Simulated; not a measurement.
# Ac3P4 (Th3P4 type): from the first guess to the electronic structure, part 2 of 2

Task: find the zero-pressure cell of Ac3P4 (Th3P4 type) and describe its electrons. The cell was built by placing the elements on the sites of a structure type; the runs don't test whether it is the stable form.

DFT PBE, scalar-relativistic, plane waves, PAW. Earlier steps stand in the parts before.

### 6 Volume 27.390 Å³/atom, atoms relaxed (PBE, 4×4×4 mesh)

input.yaml

```yaml
crystal:
  lattice:
    - [-4.5767343342, 4.5767343342, 4.5767343342]
    - [4.5767343342, -4.5767343342, 4.5767343342]
    - [4.5767343342, 4.5767343342, -4.5767343342]
  atoms:
    - { symbol: Ac, position: [0.25, 0.625, 0.375] }
    - { symbol: Ac, position: [0.75, 0.875, 0.125] }
    - { symbol: Ac, position: [0.375, 0.25, 0.625] }
    - { symbol: Ac, position: [0.125, 0.75, 0.875] }
    - { symbol: Ac, position: [0.625, 0.375, 0.25] }
    - { symbol: Ac, position: [0.875, 0.125, 0.75] }
    - { symbol: P, position: [0.1631181594, 0.1631181594, 0.1631181594] }
    - { symbol: P, position: [0.5, 0.0, 0.3368818406] }
    - { symbol: P, position: [0.0, 0.3368818406, 0.5] }
    - { symbol: P, position: [0.3368818406, 0.5, 0.0] }
    - { symbol: P, position: [0.6631181594, 0.6631181594, 0.6631181594] }
    - { symbol: P, position: [0.5, 0.0, 0.8368818406] }
    - { symbol: P, position: [0.8368818406, 0.5, 0.0] }
    - { symbol: P, position: [0.0, 0.8368818406, 0.5] }
basis:
  ecutwfc: 600
  ecutrho_ratio: 5
kpoints:
  mp_grid: { grid: [4, 4, 4] }
hamiltonian:
  xc: pbe
scf:
  occupations: { method: gaussian, width: 0.05 }
output:
  forces: true
  stress: true
  eigenvalues: true
relax:
  f_tol: 0.04
  max_steps: 40
```

The log of the run, cut to the lines that bear on the results:

```text
Warning: output.stress: scf.convergence.dr2_threshold = 1e-7 eV (the SCF's general default) is looser than the 1.4e-9 eV advised for a printed stress (1e-10 eV for each atom of the cell: 14). What an SCF threshold leaves in a stress goes as its square root, and in the free energy as the [...]
Warning: RAYON_NUM_THREADS=8 ignored (pool sized by the plan → 8); use --threads N
[...]
Pseudopotentials: kind: paw
Pseudopotential: Ac, paw, valence charge 21, recommended cutoff 590 eV (normal), Ac.paw
Pseudopotential: P, paw, valence charge 5, recommended cutoff 420 eV (normal), P.paw
Functional definition: PBE
[...]
Crystal: 14 atoms, lattice volume = 383.466 Å³
Basis set: ecut = 600 eV, 12839 PW (Γ), exchange–correlation on 144×144×144 points (8 copies of the dense FFT grid, shifted against one another)
Bands: 100, of which v1, the nominal top of the filled ones, is band 83 counted from 1 (82 counted from 0)
Symmetry: 24 space group operations
Space group: I-43d (ITA 220), of the structure as read, at distance tolerance 7.3e-5 Å
[...]
--- Relaxed structure (2 steps of the walk, 2 accepted, 0 SCFs on fresh bases) ---
  F+E_penalty+E_count = -102267.62628276 eV   max|allowed force component| = 7.046e-3 eV/Å
  atoms:
    - { symbol: Ac, position: [0.24999999999999997, 0.625, 0.37499999999999994] }
    - { symbol: Ac, position: [0.7499999999999999, 0.875, 0.125] }
    - { symbol: Ac, position: [0.37499999999999994, 0.25, 0.625] }
    - { symbol: Ac, position: [0.12499999999999996, 0.7499999999999998, 0.875] }
    - { symbol: Ac, position: [0.625, 0.37499999999999994, 0.24999999999999997] }
    - { symbol: Ac, position: [0.8749999999999999, 0.12499999999999996, 0.7499999999999999] }
    - { symbol: P, position: [0.16311815939999996, 0.16311815939999996, 0.16311815939999996] }
    - { symbol: P, position: [0.4999999999999999, 0.0, 0.3368818405999999] }
    - { symbol: P, position: [0.0, 0.3368818405999999, 0.4999999999999999] }
    - { symbol: P, position: [0.3368818405999999, 0.4999999999999999, 0.0] }
    - { symbol: P, position: [0.6631181593999999, 0.6631181593999999, 0.6631181593999999] }
    - { symbol: P, position: [0.4999999999999999, 0.0, 0.8368818405999999] }
    - { symbol: P, position: [0.8368818405999999, 0.4999999999999999, 0.0] }
    - { symbol: P, position: [0.0, 0.8368818405999999, 0.4999999999999999] }
```

It took 33 s on 8 threads of an Arm CPU, shared host; peak memory 2.7 GiB.

Relaxation path:

```csv
step,energy from step 1 (meV/atom),largest force component (eV/Å)
1,0.0,0.007
2,0.0,0.007
```

Step 1 is the start. The run keeps the 24 symmetry operations that it found, so it can't reach a distortion that breaks them.

In short: volume 27.390 Å³/atom, pressure -0.03 GPa, metallic.

### 7 The same volume again, atoms relaxed

Edit input.yaml of step 6 so:

```diff
@@ -34,3 +34,3 @@
 relax:
-  f_tol: 0.04
+  f_tol: 0.01
   max_steps: 40
```

The log of the run, cut to the lines that bear on the results:

```text
Warning: output.stress: scf.convergence.dr2_threshold = 1e-7 eV (the SCF's general default) is looser than the 1.4e-9 eV advised for a printed stress (1e-10 eV for each atom of the cell: 14). What an SCF threshold leaves in a stress goes as its square root, and in the free energy as the [...]
Warning: RAYON_NUM_THREADS=8 ignored (pool sized by the plan → 8); use --threads N
[...]
[... 4 set-up lines as earlier in the session ...]
[...]
Crystal: 14 atoms, lattice volume = 383.466 Å³
Basis set: ecut = 600 eV, 12839 PW (Γ), exchange–correlation on 144×144×144 points (8 copies of the dense FFT grid, shifted against one another)
Bands: 100, of which v1, the nominal top of the filled ones, is band 83 counted from 1 (82 counted from 0)
[... 2 set-up lines as earlier in the session ...]
[...]
--- Relaxed structure (2 steps of the walk, 2 accepted, 0 SCFs on fresh bases) ---
  F+E_penalty+E_count = -102267.62628276 eV   max|allowed force component| = 7.046e-3 eV/Å
  atoms:
    - { symbol: Ac, position: [0.24999999999999997, 0.625, 0.37499999999999994] }
    - { symbol: Ac, position: [0.7499999999999999, 0.875, 0.125] }
    - { symbol: Ac, position: [0.37499999999999994, 0.25, 0.625] }
    - { symbol: Ac, position: [0.12499999999999996, 0.7499999999999998, 0.875] }
    - { symbol: Ac, position: [0.625, 0.37499999999999994, 0.24999999999999997] }
    - { symbol: Ac, position: [0.8749999999999999, 0.12499999999999996, 0.7499999999999999] }
    - { symbol: P, position: [0.16311815939999996, 0.16311815939999996, 0.16311815939999996] }
    - { symbol: P, position: [0.4999999999999999, 0.0, 0.3368818405999999] }
    - { symbol: P, position: [0.0, 0.3368818405999999, 0.4999999999999999] }
    - { symbol: P, position: [0.3368818405999999, 0.4999999999999999, 0.0] }
    - { symbol: P, position: [0.6631181593999999, 0.6631181593999999, 0.6631181593999999] }
    - { symbol: P, position: [0.4999999999999999, 0.0, 0.8368818405999999] }
    - { symbol: P, position: [0.8368818405999999, 0.4999999999999999, 0.0] }
    - { symbol: P, position: [0.0, 0.8368818405999999, 0.4999999999999999] }
```

It took 33 s on 8 threads of an Arm CPU, shared host; peak memory 2.7 GiB.

Relaxation path:

```csv
step,energy from step 1 (meV/atom),largest force component (eV/Å)
1,0.0,0.007
2,0.0,0.007
```

Step 1 is the start.

This gives: volume 27.390 Å³/atom, pressure -0.03 GPa, a metal on this mesh.

### 8 The way to zero pressure

```csv
step,level,mesh,relaxed,volume (Å³/atom),pressure (GPa)
2,PBE,4×4×4,nothing,31.720,-7.30
3,PBE,4×4×4,atoms,31.720,-7.28
4,PBE,4×4×4,atoms,30.180,-5.34
5,PBE,4×4×4,atoms,28.671,-2.81
6,PBE,4×4×4,atoms,27.390,-0.03
7,PBE,4×4×4,atoms,27.390,-0.03
```

The cell before and after:

| cell as typed | before | after | change |
| --- | --- | --- | --- |
| a (Å) | 8.325 | 7.927 | -4.8 % |
| b (Å) | 8.325 | 7.927 | -4.8 % |
| c (Å) | 8.325 | 7.927 | -4.8 % |
| volume (Å³/atom) | 31.720 | 27.390 | -13.6 % |
| shortest distance (Å) | 3.327 | 3.151 | -5.3 % |
| space group | I-43d | I-43d | same |

### 9 Bands and density of states at the final cell

Edit input.yaml of step 7 so:

```diff
@@ -25,2 +25,7 @@
   mp_grid: { grid: [4, 4, 4] }
+  band_path:
+    path:
+      - [[0.0, 0.0, 0.0], [0.5, -0.5, 0.5], [0.0, 0.0, 0.5], [0.0, 0.0, 0.0], [0.25, 0.25, 0.25], [0.5, -0.5, 0.5]]
+      - [[0.25, 0.25, 0.25], [0.0, 0.0, 0.5]]
+    npoints: 10
 hamiltonian:
@@ -33,4 +38,5 @@
   eigenvalues: true
-relax:
-  f_tol: 0.01
-  max_steps: 40
+  populations: true
+  hubbard: { sites: [{ species: Ac, l: f }] }
+  dos: { projected: true, de: 0.02, nscf_kmesh: { grid: [6, 6, 6] } }
+  bader: false
```

The log of the run:

```text
Warning: RAYON_NUM_THREADS=8 ignored (pool sized by the plan → 8); use --threads N
Ac: projections on atomic orbitals take those of the free atom [Xe 4f14] 5d10 5f0 6s2 6p6 6d1 7s2, of charge +0.00 (hamiltonian.pseudopotentials.projection_atoms); the dataset's partial waves leave at most 8.6e-6 of an orbital's norm unspanned inside its sphere
[... 9 set-up lines as earlier in the session ...]
Crystal: 14 atoms, lattice volume = 383.466 Å³
Basis set: ecut = 600 eV, 12839 PW (Γ), exchange–correlation on 144×144×144 points (8 copies of the dense FFT grid, shifted against one another)
Bands: 100, of which v1, the nominal top of the filled ones, is band 83 counted from 1 (82 counted from 0)
[... 2 set-up lines as earlier in the session ...]
k-points: 8 of 64 (time reversal used)
[... 8 set-up lines as earlier in the session ...]
SCF iter   1: F=—  HF=-102267.840738 eV  |F-HF|=—  |Δ(HF+E_count)|=         —  Δρ=1.89e-2  dr2=1.48e0  ethr=3.10e-3  ⟨swp⟩=8.6  Hψ=3383  notcnv=0  defer=46
preconditioner: auto → Resta (q_TF=auto, 2.373 Å⁻¹)  ε∞=4.2  [insulator: Δε(μ)=0.078 eV  Ē_g=10.341 eV  σ=0.050 eV  W_gap=0.62  n_scr=78 (ndim 8)  ℏωp=18.4 eV  f_vac=0.000  D(μ)=13.52/eV (n_scr^D=86)  ε∞_Penn≈4.2]
SCF iter   2: F=—  HF=-102267.653966 eV  |F-HF|=—  |Δ(HF+E_count)|=   1.87e-1  Δρ=1.12e-2  dr2=5.23e-1  ethr=8.94e-4  ⟨swp⟩=2.8  Hψ=1009  notcnv=0  defer=83
SCF iter   3: F=—  HF=-102267.623003 eV  |F-HF|=—  |Δ(HF+E_count)|=   3.10e-2  Δρ=1.61e-3  dr2=1.47e-2  ethr=3.15e-4  ⟨swp⟩=3.1  Hψ=1340  notcnv=0  defer=83
SCF iter   4: F=—  HF=-102267.625718 eV  |F-HF|=—  |Δ(HF+E_count)|=   2.72e-3  Δρ=2.74e-4  dr2=4.10e-4  ethr=8.85e-6  ⟨swp⟩=2.5  Hψ=992  notcnv=0  defer=83
SCF iter   5: F=—  HF=-102267.625803 eV  |F-HF|=—  |Δ(HF+E_count)|=   8.55e-5  Δρ=8.64e-5  dr2=3.71e-5  ethr=2.47e-7  ⟨swp⟩=3.0  Hψ=1171  notcnv=0  defer=83
SCF iter   6: F=—  HF=-102267.626282 eV  |F-HF|=—  |Δ(HF+E_count)|=   4.79e-4  Δρ=2.07e-5  dr2=2.90e-6  ethr=2.24e-8  ⟨swp⟩=2.6  Hψ=1044  notcnv=0  defer=83
SCF iter   7: F=-102267.626283 eV  HF=-102267.626283 eV  |F-HF|=2.89e-8  |Δ(HF+E_count)|=   5.51e-7  Δρ=3.18e-6  dr2=3.44e-8  ethr=6.02e-11  ⟨swp⟩=18.5  Hψ=5856  notcnv=0
SCF 1 converged in 7 iterations: F = -102267.626283 eV  dr2 = 3.44e-8
NSCF: frozen V_eff on 62 k-points
NSCF: frozen V_eff on 16 k-points
SCF converged after 7 iterations
Free energy (F): -102267.626283 eV
Harris-Foulkes:  -102267.626283 eV  (|F-HF|=2.89e-8)
Internal energy: -102267.607320 eV  (E = F + TS)
E sigma→0 (E₀):  -102267.616801 eV
Entropy (-TS):   -0.018963 eV (-1.355 meV/atom)
Fermi energy:    10.768003 eV
--- Per-component energies (eV) ---
  E_band       = -3710.769738
  E_kinetic    = 2934.497605
  E_local      = -21226.572116  (includes V_loc(G=0)·N_el)
  E_nonlocal   = 4056.912098
  E_hartree    = 7514.099414
  E_xc         = -4199.930593
  E_vxc        = -1821.781987  (∫ρ·V_xc dr)
  E_paw        = -74460.525491  (= ΣΔE_a)
  E_vpaw       = -2682.015116  (= ΣTr[D̂ρ^β])
  E_aug_tail   = 0.004003  (compensation charges beyond the density's cutoff)
  E_ewald      = -16886.092239
  E_smearing   = -0.018963  (= −TS)
  E_closure    = -0.000000  (closes the sum)
  Σ components = -102267.626283   (vs F -102267.626283, Δ=0.00e0)
--- Forces (eV/Å), atoms counted from 1 ---
  atom   1  Ac     0.00000000     0.00000000     0.00000000
  atom   2  Ac     0.00000000    -0.00000000     0.00000000
  atom   3  Ac     0.00000000     0.00000000    -0.00000000
  atom   4  Ac    -0.00000000     0.00000000    -0.00000000
  atom   5  Ac     0.00000000    -0.00000000    -0.00000000
  atom   6  Ac    -0.00000000     0.00000000     0.00000000
  atom   7  P      0.00705129     0.00705129     0.00705129
  atom   8  P     -0.00705129    -0.00705129     0.00705129
  atom   9  P     -0.00705129     0.00705129    -0.00705129
  atom  10  P      0.00705129    -0.00705129    -0.00705129
  atom  11  P      0.00705129     0.00705129     0.00705129
  atom  12  P     -0.00705129    -0.00705129     0.00705129
  atom  13  P      0.00705129    -0.00705129    -0.00705129
  atom  14  P     -0.00705129     0.00705129    -0.00705129
  max |Σ_I F_I| component: 3.12e-17 eV/Å
--- Stress (GPa, compression-positive) ---
       -0.025670       0.000000      -0.000000
        0.000000      -0.025670       0.000000
        0.000000       0.000000      -0.025670
  P = ⅓ Tr σ = -0.0257 GPa (-0.257 kbar)
--- Band table (eV; the first three rows and the last of 8) ---
  k-point 0: bands = ["-62.4616", "-62.4616", "-62.4616", "-62.4616", "-62.4616", "-62.4616", "-62.4495", "-62.4495", "-62.4495", "-62.4495", "-62.4495", "-62.4495", "-62.4473", "-62.4473", "-62.4473", "-62.4473", "-62.4473", "-62.4473", "-62.4473", "-62.4473", "-62.4473", "-62.4473", "-62.4473", "-62.4473", "-62.4406", "-62.4406", "-62.4406", "-62.4406", "-62.4406", "-62.4406", "-23.2833", "-23.2525", "-23.2525", "-23.2525", "-23.2412", "-23.2412", "-3.6270", "-3.6270", "-3.6270", "-3.5189", "-3.4730", "-3.4730", "-3.4730", "-3.1294", "-3.1294", "-3.1294", "-3.0485", "-3.0485", "-2.9031", "-2.9031", "-2.9031", "-2.8784", "-2.8784", "-2.8784", "0.8754", "1.8441", "2.5796", "2.5796", "2.5796", "2.7856", "2.7856", "2.7856", "7.7913", "7.7913", "7.7913", "7.9174", "7.9174", "8.1982", "8.1982", "9.1939", "9.3995", "9.3995", "9.3995", "9.7189", "10.3404", "10.3404", "10.3404", "10.5139", "10.5139", "10.5139", "10.8723", "10.8723", "10.8723", "11.2430", "11.2430", "11.2430", "12.3565", "12.3565", "12.9301", "12.9301", "12.9301", "14.3876", "14.3876", "14.3876", "14.7191", "15.0050", "15.0050", "15.0050", "15.1643", "15.2659"]
  k-point 1: bands = ["-62.4616", "-62.4616", "-62.4616", "-62.4616", "-62.4616", "-62.4616", "-62.4495", "-62.4495", "-62.4495", "-62.4495", "-62.4495", "-62.4495", "-62.4473", "-62.4473", "-62.4473", "-62.4473", "-62.4473", "-62.4473", "-62.4473", "-62.4473", "-62.4473", "-62.4473", "-62.4473", "-62.4473", "-62.4406", "-62.4406", "-62.4406", "-62.4406", "-62.4406", "-62.4406", "-23.2782", "-23.2556", "-23.2530", "-23.2529", "-23.2423", "-23.2414", "-3.6598", "-3.6550", "-3.5952", "-3.5678", "-3.3915", "-3.3628", "-3.3107", "-3.2417", "-3.1742", "-3.1163", "-3.0860", "-3.0117", "-2.9523", "-2.9511", "-2.9482", "-2.9064", "-2.8861", "-2.8845", "1.2181", "1.8913", "2.4629", "2.4896", "2.5539", "2.6511", "2.6534", "2.7368", "7.5347", "7.7161", "8.1361", "8.1549", "8.3871", "8.4694", "8.7620", "9.1422", "9.2450", "9.2673", "9.3699", "9.7341", "9.9162", "10.0717", "10.1695", "10.2534", "10.4672", "10.5329", "10.5881", "10.7166", "10.7469", "10.9211", "10.9691", "11.3376", "12.7600", "12.9472", "13.0641", "13.0701", "13.2124", "14.0879", "14.1108", "14.2708", "14.6588", "14.7656", "14.8120", "15.0873", "15.1277", "15.4911"]
  k-point 2: bands = ["-62.4616", "-62.4616", "-62.4616", "-62.4616", "-62.4616", "-62.4616", "-62.4495", "-62.4495", "-62.4495", "-62.4495", "-62.4495", "-62.4495", "-62.4473", "-62.4473", "-62.4473", "-62.4473", "-62.4473", "-62.4473", "-62.4473", "-62.4473", "-62.4473", "-62.4473", "-62.4473", "-62.4473", "-62.4406", "-62.4406", "-62.4406", "-62.4406", "-62.4406", "-62.4406", "-23.2662", "-23.2662", "-23.2533", "-23.2533", "-23.2421", "-23.2421", "-3.6735", "-3.6735", "-3.4794", "-3.4794", "-3.4150", "-3.4150", "-3.2239", "-3.2239", "-3.1970", "-3.1970", "-3.0598", "-3.0598", "-2.9979", "-2.9979", "-2.9486", "-2.9486", "-2.8770", "-2.8770", "1.8936", "1.8936", "2.1894", "2.1894", "2.4812", "2.4812", "2.6807", "2.6807", "7.7547", "7.7547", "8.3447", "8.3447", "8.8398", "8.8398", "8.9979", "8.9979", "9.2153", "9.2153", "9.5014", "9.5014", "9.6152", "9.6152", "10.1746", "10.1746", "10.2313", "10.2313", "10.4946", "10.4946", "10.5329", "10.5329", "11.2132", "11.2132", "13.0316", "13.0316", "13.5596", "13.5596", "13.9332", "13.9332", "14.3730", "14.3730", "14.4719", "14.4719", "14.9391", "14.9391", "15.2378", "15.2378"]
  k-point 7: bands = ["-62.4616", "-62.4616", "-62.4616", "-62.4616", "-62.4616", "-62.4616", "-62.4495", "-62.4495", "-62.4495", "-62.4495", "-62.4495", "-62.4495", "-62.4473", "-62.4473", "-62.4473", "-62.4473", "-62.4473", "-62.4473", "-62.4473", "-62.4473", "-62.4473", "-62.4473", "-62.4473", "-62.4473", "-62.4406", "-62.4406", "-62.4406", "-62.4406", "-62.4406", "-62.4406", "-23.2539", "-23.2539", "-23.2539", "-23.2539", "-23.2539", "-23.2539", "-3.4975", "-3.4975", "-3.4975", "-3.4975", "-3.4975", "-3.4975", "-3.3114", "-3.3114", "-3.0346", "-3.0346", "-3.0346", "-3.0346", "-3.0101", "-3.0101", "-3.0101", "-3.0101", "-3.0101", "-3.0101", "2.1970", "2.1970", "2.1970", "2.1970", "2.1970", "2.1970", "2.7468", "2.7468", "8.1665", "8.1665", "8.1665", "8.1665", "8.1665", "8.1665", "8.8713", "8.8713", "8.8713", "8.8713", "8.8713", "8.8713", "10.2534", "10.2534", "10.2534", "10.2534", "10.2534", "10.2534", "10.4513", "10.4513", "11.3787", "11.3787", "11.3787", "11.3787", "13.7554", "13.7554", "13.7554", "13.7554", "13.7554", "13.7554", "14.8344", "14.8344", "15.1620", "15.1620", "15.1620", "15.1620", "15.1620", "15.1620"]
--- Löwdin populations: 14 sites ---
  site symbol       q [e]
     0     Ac     20.9892
     1     Ac     20.9892
     2     Ac     20.9892
     3     Ac     20.9892
     4     Ac     20.9892
     5     Ac     20.9892
     6      P      4.9837
     7      P      4.9837
     8      P      4.9837
     9      P      4.9837
    10      P      4.9837
    11      P      4.9837
    12      P      4.9837
    13      P      4.9837
  spilling = 0.001176 (of n_electrons = 166.000000)
--- Occupation matrices: 6 shells (Löwdin-built; ε = 2.00e-2, provisional) ---
  Ac0 f_5F: site group S4 (-4)
  Ac0 f_5F -      Tr n = 0.2542  λ = 0.025 0.029 0.029 0.035 0.039 0.048 0.048  [7× z3 0.14 E(0.57)]
  Ac1 f_5F: site group S4 (-4)
  Ac1 f_5F -      Tr n = 0.2542  λ = 0.025 0.029 0.029 0.035 0.039 0.048 0.048  [7× z3 0.14 E(0.57)]
  Ac2 f_5F: site group S4 (-4)
  Ac2 f_5F -      Tr n = 0.2542  λ = 0.025 0.029 0.029 0.035 0.039 0.048 0.048  [7× z3 0.14 E(0.57)]
  Ac3 f_5F: site group S4 (-4)
  Ac3 f_5F -      Tr n = 0.2542  λ = 0.025 0.029 0.029 0.035 0.039 0.048 0.048  [7× z3 0.14 E(0.57)]
  Ac4 f_5F: site group S4 (-4)
  Ac4 f_5F -      Tr n = 0.2542  λ = 0.025 0.029 0.029 0.035 0.039 0.048 0.048  [7× z3 0.14 E(0.57)]
  Ac5 f_5F: site group S4 (-4)
  Ac5 f_5F -      Tr n = 0.2542  λ = 0.025 0.029 0.029 0.035 0.039 0.048 0.048  [7× z3 0.14 E(0.57)]
  Tr n, λ and their labels are of the run-group-symmetrised matrices; stabiliser: 48 of 48 elements of G0×{1,Θ} (closed), max defect 2.3e-16 at τ = 4.2e-3
```

Wall time 2.3 min (8 threads of an Arm CPU, shared host); peak memory 5.1 GiB.

In short: volume 27.390 Å³/atom, pressure -0.03 GPa, no gap.

Band energies at the corners of the path (eV from the Fermi level), the three nearest on each side:

```csv
point,filled,empty
Γ,-0.25 -0.25 -0.25,0.10 0.10 0.10
H,-0.52 -0.32 -0.32,0.61 0.61 0.61
N,-0.27 -0.23 -0.23,0.45 0.45 2.26
P,-0.38 -0.38 -0.38,0.03 0.03 2.85
```

Bands that cross the Fermi level on the path (counted from 0), with the number of crossings: 80: 3, 81: 3, 82: 4, 83: 4.

The density of states, summed over windows 1 eV wide (Fermi level at zero):

```csv
from,to,total,P 3p,Ac 6d,Ac 5f
-7,-6,0.00,0.00,0.00,0.00
-6,-5,0.00,0.00,0.00,0.00
-5,-4,0.00,0.00,0.00,0.00
-4,-3,1.52,0.86,0.35,0.05
-3,-2,10.00,6.03,2.31,0.45
-2,-1,13.18,8.40,3.24,0.59
-1,0,16.96,11.35,3.71,1.00
0,1,6.34,4.52,1.00,0.58
1,2,0.26,0.02,0.18,0.04
2,3,8.56,1.18,5.31,1.34
3,4,11.29,0.99,6.03,2.76
```

Below -7 eV the file holds 16.0 more states, down to its end at -10 eV.

### 10 What came out

What follows sums up all 2 parts. Changes of volume or cell count from the first structure of part 1.

| quantity | value |
| --- | --- |
| space group | I-43d (No. 220) |
| conventional cell | a = 9.153 Å, b = 9.153 Å, c = 9.153 Å, α = 90.00°, β = 90.00°, γ = 90.00° |
| volume | 27.390 Å³/atom |
| pressure | -0.03 GPa |
| gap | none (metal) |
| states at the Fermi level | about 15 (mean within 0.5 eV; 10 at the level itself) per eV per cell |

In words: Over the 6 runs shown the cell moved from 31.72 to 27.39 Å³/atom, a change of -13.6 %, where the pressure is zero within 0.03 GPa. Bands cross the Fermi level, so it is a metal at this level; the largest share of the states at the Fermi level is P 3p (69 % of the projected weight). Spin–orbit coupling is left out, though the cell holds Ac; in elements this heavy it can shift levels and gaps by tenths of an eV.
